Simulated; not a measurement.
# WF4: properties of a relaxed candidate

Aim: for this structure of WF4, see whether it has a gap, which orbitals make up the states near it and how charge is shared, tighten the relaxation, compute its phonons and get the carriers' masses.

Method: DFT PBE, scalar-relativistic, plane waves, PAW.

1 further run of the same task is left out (set aside as unsound or not needed).

### Step 1. The structure to begin with

The structure is tetragonal, space group P4/mmm (No. 123). Conventional cell: a = 3.491 Å, b = 3.491 Å, c = 5.893 Å, α = 90.00°, β = 90.00°, γ = 90.00°. W (site symmetry 4/mmm) is surrounded by 8 F at 2.09 Å. F (site symmetry 2mm) is surrounded by 2 W at 2.09 Å.

Structure file:

```cif
data_structure
_symmetry_space_group_name_H-M 'P 1'
_symmetry_Int_Tables_number 1
_cell_length_a 3.4906
_cell_length_b 3.4906
_cell_length_c 5.8927
_cell_angle_alpha 90.000
_cell_angle_beta 90.000
_cell_angle_gamma 90.000
_cell_volume 71.80
loop_
_atom_site_label
_atom_site_type_symbol
_atom_site_fract_x
_atom_site_fract_y
_atom_site_fract_z
_atom_site_occupancy
W1 W 0.00000 0.00000 0.00000 1
F1 F 0.50000 0.00000 0.19623 1
F2 F 0.00000 0.50000 0.80377 1
F3 F 0.50000 0.00000 0.80377 1
F4 F 0.00000 0.50000 0.19623 1
```

It is the end of an earlier relaxation with the same method, from a generated guess; it needn't be the stable form of this composition. At a tolerance of 0.02 Å it has space group P4/mmm (No. 123); it has 14.36 Å³/atom, an uncorrected energy of -2.19 eV/atom over the elements.

### Step 2. Static run: bands, density of states and charges

Input file input.yaml:

```yaml
crystal:
  lattice:
    - [3.4906057142, 0.0, 0.0]
    - [0.0, 3.4906057142, 0.0]
    - [0.0, 0.0, 5.892742795]
  atoms:
    - { symbol: W, position: [0.0, 0.0, 0.0], spin: 1.17 }
    - { symbol: F, position: [0.5, 0.0, 0.1962336557] }
    - { symbol: F, position: [0.0, 0.5, 0.8037663443] }
    - { symbol: F, position: [0.5, 0.0, 0.8037663443] }
    - { symbol: F, position: [0.0, 0.5, 0.1962336557] }
basis:
  ecutwfc: 420
kpoints:
  mp_grid: { grid: [8, 8, 6] }
  band_path:
    path:
      - [[0.0, 0.0, 0.0], [0.0, 0.5, 0.0], [0.5, 0.5, 0.0], [0.0, 0.0, 0.0], [0.0, 0.0, 0.5], [0.0, 0.5, 0.5], [0.5, 0.5, 0.5], [0.0, 0.0, 0.5]]
      - [[0.0, 0.5, 0.0], [0.0, 0.5, 0.5]]
      - [[0.5, 0.5, 0.0], [0.5, 0.5, 0.5]]
    npoints: 14
hamiltonian:
  xc: pbe
scf:
  occupations: { method: gaussian, width: 0.02 }
  n_extra_bands: 12
output:
  forces: true
  stress: true
  eigenvalues: true
  populations: true
  dos: { projected: true, de: 0.02, nscf_kmesh: { grid: [12, 12, 9] } }
  bader: true
magnetization:
  spin_polarized: true
checkpoint:
  read: start.run
  write: ck
  compress: false
  write_wavefunctions: false
  write_every: 100000
```

Command:

```bash
$ dft run input.yaml --threads 1 --pin off --max-ram 2048MiB --backend cpu --events-out ev --progress --plain --runs-dir out
```

Standard output:

```text
Warning: RAYON_NUM_THREADS=1 ignored (pool sized by the plan → 1); use --threads N
scf.n_extra_bands = 12 over 21 filled bands (N_el = 42.0): the run solves 33 bands
Engine: dft, aarch64-unknown-linux-gnu
Pseudopotentials: kind: paw
Pseudopotential: W, paw, valence charge 14, recommended cutoff 420 eV (normal), W.paw
Pseudopotential: F, paw, valence charge 7, recommended cutoff 420 eV (normal), F.paw
Functional definition: PBE
  parameter kappa = 0.804
  parameter beta = 0.06672455060314922
  exchange = pbe_x(kappa = kappa, mu = beta*pi^2/3)
  correlation = pbe_c(beta = beta)
Crystal: 5 atoms, lattice volume = 71.799 Å³
Basis set: ecut = 420 eV, 1399 PW (Γ), exchange–correlation on 48×48×80 points (8 copies of the dense FFT grid, shifted against one another)
Bands: 33, of which v1, the nominal top of the filled ones, is band 21 counted from 1 (20 counted from 0)
Symmetry: 16 space group operations
Space group: P4/mmm (ITA 123), of the structure as read, at distance tolerance 4.2e-5 Å
Magnetic group: BNS 123.339 (UNI 999), of the structure as read, at distance tolerance 4.2e-5 Å
k-points: 60 of 384
Non-local potential: W, projectors of the file, l = 0: 3, l = 1: 2, l = 2: 2, l = 3: 1
Non-local potential: F, projectors of the file, l = 0: 2, l = 1: 2, l = 2: 1
PAW form: soft (Blöchl's): semilocal exchange-correlation on the pseudo side does not see the compensation charge
PAW one-centre angular grid: W, 590 points (default); XC on 64 Gauss nodes
PAW one-centre angular grid: F, 110 points (default); XC on 64 Gauss nodes
Initial density: read from a saved state, or passed on in memory by an earlier SCF of this step, an earlier step, the calling program or the single point that the run made first
Stability of the state it starts from, as read at its close in the collinear treatment: not read negative (Ritz values of 1 − χ₀K, real part plus size of imaginary part, from 0.17 to 1.5, by its mixing steps under the symmetry group of the SCF that read it); its run was given moments
Starting moments: Σ|m| = 1.17 μB on 1 of 5 sites; this step starts from the density that it was given
Initial wavefunctions: pseudopotential atomic-orbital guess
Functional: x = pbe(κ = 0.804, μ = 0.2195149727645171), c = pbe(β = 0.06672455060314922)
iter 1 solved again at ethr=2.89e-8 eV; its pass at ethr=3.10e-3 eV (dr2=1.21e-5 eV) is discarded
SCF iter   1: F=—  HF=-13618.140789 eV  |F-HF|=—  |Δ(HF+E_count)|=         —  Δρ=3.57e-7 (↑3.57e-7 ↓1.66e-7)  dr2=6.67e-11  dr2_m=1.89e-11  M=2.000 μB ∫|m|=2.040 μB  β_m=0.30  ethr=2.89e-8  ⟨swp⟩=4.0  Hψ=30850  notcnv=0
eigensolver tolerance schedule: the retry pair's looser diagonalisation over-reported the residual by 182159.97 of it (diagonalisation noise at an unbounded share of the residual, at the tolerance the schedule requests for it); recorded, not acted on — ethr = c·dr2/N_el stays at c = 1.0e-1
preconditioner: auto → none  [insulator: Δε(μ)=0.836 eV  Ē_g=18.979 eV  σ=0.020 eV  W_gap=1.00  n_scr=16 (ndim 8)  ℏωp=25.6 eV  f_vac=0.292  D(μ)=0.00/eV (n_scr^D=0)  ε∞_Penn≈2.8]
SCF iter   2: F=-13618.140788 eV  HF=-13618.140788 eV  |F-HF|=1.09e-11  |Δ(HF+E_count)|=   1.18e-7  Δρ=1.81e-7 (↑1.49e-7 ↓1.81e-7)  dr2=5.19e-11  dr2_m=6.94e-12  M=2.000 μB ∫|m|=2.040 μB  ethr=1.00e-12  ⟨swp⟩=6.6  Hψ=14270  notcnv=0
SCF 1 converged in 2 iterations: F = -13618.140788 eV  dr2 = 5.19e-11
NSCF: frozen V_eff on 129 k-points
NSCF: frozen V_eff on 140 k-points
SCF converged after 2 iterations
Magnetization: 2.0000 μB (22.0000 up, 20.0000 down)
Absolute magnetization: 2.0449 μB (∫|ρ↑−ρ↓|, with the PAW one-centre terms)
Spin contamination: 0.0050 ħ² per cell (⟨S²⟩ above its minimum at these occupations)
Per-site moments (μB) at R_I (Å): [(1.0612133571984306, 0.863617560161063), (0.03482335076380821, 0.8636175601610632), (0.03482335076380821, 0.863617560161063), (0.03482335076380818, 0.863617560161063), (0.03482335076380818, 0.8636175601610632)]
Free energy (F): -13618.140788 eV
Harris-Foulkes:  -13618.140788 eV  (|F-HF|=1.09e-11)
Internal energy: -13618.140788 eV  (E = F + TS)
E sigma→0 (E₀):  -13618.140788 eV
Fermi energy:    6.288949 eV
--- Per-component energies (eV) ---
  E_band       = -493.409180
  E_kinetic    = 1271.437426
  E_local      = -4832.657730  (includes V_loc(G=0)·N_el)
  E_nonlocal   = 294.296814
  E_hartree    = 1902.782650
  E_xc         = -582.617996
  E_vxc        = -643.296515  (∫ρ·V_xc dr)
  E_paw        = -9364.151823  (= ΣΔE_a)
  E_vpaw       = -388.762498  (= ΣTr[D̂ρ^β])
  E_aug_tail   = 0.008224  (compensation charges beyond the density's cutoff)
  E_ewald      = -2307.238354
  E_smearing   = -0.000000  (= −TS)
  E_closure    = -0.000000  (closes the sum)
  Σ components = -13618.140788   (vs F -13618.140788, Δ=0.00e0)
--- Forces (eV/Å), atoms counted from 1 ---
  atom   1  W     -0.00000000     0.00000000     0.00000000
  atom   2  F      0.00000000     0.00000000     0.00058191
  atom   3  F      0.00000000     0.00000000    -0.00058191
  atom   4  F      0.00000000     0.00000000    -0.00058191
  atom   5  F      0.00000000     0.00000000     0.00058191
  max |Σ_I F_I| component: 1.73e-18 eV/Å
--- Stress (GPa, compression-positive) ---
        0.006024       0.000000       0.000000
        0.000000       0.006024       0.000000
        0.000000       0.000000       0.045377
  P = ⅓ Tr σ = 0.0191 GPa (0.191 kbar)
--- Band table (eV; the first three rows and the last of 120) ---
  k-point 0 ↑: bands = ["-70.5413", "-34.9208", "-34.7832", "-34.7832", "-19.7242", "-18.6799", "-18.6654", "-17.8888", "-2.8124", "-2.8124", "-2.6620", "-1.6627", "-1.1257", "-1.1257", "0.8658", "1.1979", "1.1979", "1.4358", "1.4358", "1.5661", "4.6771", "5.0938", "9.1124", "9.4092", "9.6991", "9.6991", "14.0658", "15.3746", "17.6364", "19.5697", "19.5812", "19.5812", "22.5028"]
  k-point 1 ↑: bands = ["-70.5413", "-34.9208", "-34.7832", "-34.7832", "-19.7220", "-18.6789", "-18.6681", "-17.8901", "-2.8149", "-2.8149", "-2.6295", "-1.6502", "-1.1216", "-1.1216", "0.7970", "1.1991", "1.1991", "1.4340", "1.4340", "1.5451", "4.6772", "5.1011", "9.1237", "9.5841", "9.6956", "9.6956", "13.3251", "16.2143", "17.7003", "19.3778", "19.6215", "19.6215", "22.4746"]
  k-point 2 ↑: bands = ["-70.5413", "-34.9209", "-34.7832", "-34.7832", "-19.7177", "-18.6768", "-18.6736", "-17.8928", "-2.8197", "-2.8197", "-2.5608", "-1.6255", "-1.1142", "-1.1142", "0.6589", "1.2015", "1.2015", "1.4304", "1.4304", "1.5014", "4.6773", "5.1153", "9.1458", "9.6885", "9.6885", "10.0286", "12.3558", "17.2858", "17.9183", "19.2139", "19.7058", "19.7058", "22.3258"]
  k-point 59 ↓: bands = ["-69.7065", "-33.8310", "-33.8310", "-33.7479", "-18.5520", "-18.5520", "-18.5319", "-18.5319", "-3.2377", "-2.2800", "-1.5579", "-0.7320", "-0.7223", "-0.5052", "-0.5052", "0.7247", "0.7247", "0.8980", "2.0908", "2.3624", "7.0247", "7.5531", "7.9845", "7.9845", "9.5615", "15.7240", "16.9650", "17.0288", "18.2751", "18.4338", "18.4338", "18.6979", "18.6979"]
--- Löwdin populations: 5 sites ---
  site symbol       q [e]    m [muB]
     0      W     12.1687     1.8267
     1      F      7.4168     0.0341
     2      F      7.4168     0.0341
     3      F      7.4168     0.0341
     4      F      7.4168     0.0341
  spilling = 0.003908 (of n_electrons = 42.000000)
--- Bader charges: 5 sites ---
  site symbol  charge [e]  shift [e]    m [muB]
     0      W      2.5884     0.0017     1.7104
     1      F     -0.6471     0.0004     0.0724
     2      F     -0.6471     0.0004     0.0724
     3      F     -0.6471     0.0004     0.0724
     4      F     -0.6471     0.0004     0.0724
  estimated error of the sums over rays = 3.7e-4 e
```

It took 2 min on 1 thread of Arm Neoverse N1, shared host; peak memory 0.6 GiB.

start.run is the saved state of the run that this one goes on from.

By site:

```
atom  moment in the atom's sphere (μB)  Löwdin electrons  Bader charge (e)  Bader volume (Å³)
  W1                              1.06             12.17             +2.59               11.4
  F2                              0.03              7.42             -0.65               12.9
  F3                              0.03              7.42             -0.65               12.9
  F4                              0.03              7.42             -0.65               12.9
  F5                              0.03              7.42             -0.65               12.9
```

The Löwdin counts miss 0.16 of the 42 electrons, which the atomic orbitals do not span, so they are no charges.

bands.tsv at the labelled points (eV, zero at the valence-band top; the bands nearest the gap):

```tsv
point	band 20 up	band 20 dn	band 21 up	band 22 up	band 21 dn	band 22 dn	band 23 up	band 23 dn
Γ	-4.30	-4.26	-1.19	-0.78	0.92	1.16	3.24	3.94
X	-4.60	-4.55	-1.12	-0.13	0.84	1.68	1.82	2.60
M	-3.63	-3.50	-1.05	-0.04	1.12	1.64	1.36	2.15
Γ	-4.30	-4.26	-1.19	-0.78	0.92	1.16	3.24	3.94
Z	-4.39	-4.34	-1.19	-0.75	0.92	1.19	3.29	3.99
R	-4.74	-4.69	-1.10	-0.13	0.87	1.69	1.79	2.57
A	-3.63	-3.51	-1.03	0.00	1.15	1.68	1.32	2.11
Z	-4.39	-4.34	-1.19	-0.75	0.92	1.19	3.29	3.99
X	-4.60	-4.55	-1.12	-0.13	0.84	1.68	1.82	2.60
R	-4.74	-4.69	-1.10	-0.13	0.87	1.69	1.79	2.57
M	-3.63	-3.50	-1.05	-0.04	1.12	1.64	1.36	2.15
A	-3.63	-3.51	-1.03	0.00	1.15	1.68	1.32	2.11
```

Highest filled and lowest empty level along the path:

```
distance (1/Å)  highest filled (eV)  lowest empty (eV)
          0.00                -0.78               0.92
          0.26                -0.70               1.09
          0.51                -0.48               1.15
          0.77                -0.17               0.89
          1.03                -0.13               0.88
          1.29                -0.11               1.12
          1.54                -0.06               1.18
          1.80                -0.04               1.12
          2.16                -0.12               1.27
          2.53                -0.47               1.35
          2.89                -0.72               1.01
          3.15                -0.78               0.92
          3.30                -0.77               0.92
          3.45                -0.75               0.92
          3.61                -0.75               0.92
          3.86                -0.67               1.09
          4.12                -0.47               1.18
          4.38                -0.17               0.92
          4.63                -0.12               0.92
          4.89                -0.09               1.15
          5.15                -0.03               1.21
          5.41                 0.00               1.15
          5.77                -0.09               1.29
          6.13                -0.45               1.37
          6.50                -0.69               1.01
          6.72                -0.13               0.84
          6.87                -0.13               0.85
          7.02                -0.13               0.86
          7.17                -0.13               0.87
          7.29                -0.03               1.12
          7.44                -0.02               1.13
          7.59                -0.01               1.15
          7.75                 0.00               1.15
```

Counts of states by energy window (eV from the valence-band top), total and by projection:

```csv
from,to,total,W 5d,F 2p
-8,-7,4.77,0.66,3.91
-7,-6,4.93,0.28,4.53
-6,-5,4.03,0.14,3.83
-5,-4,6.24,0.05,6.15
-4,-3,0.54,0.00,0.53
-3,-2,0.00,0.00,0.00
-2,-1,0.14,0.13,0.01
-1,0,1.85,1.48,0.33
0,1,0.14,0.13,0.01
1,2,2.49,2.08,0.31
2,3,2.03,1.48,0.39
3,4,2.80,1.95,0.69
4,5,0.77,0.40,0.17
5,6,0.36,0.00,0.03
```

Below -8 eV lie 20 or so more states.

(Continued in part 2 of 4.)
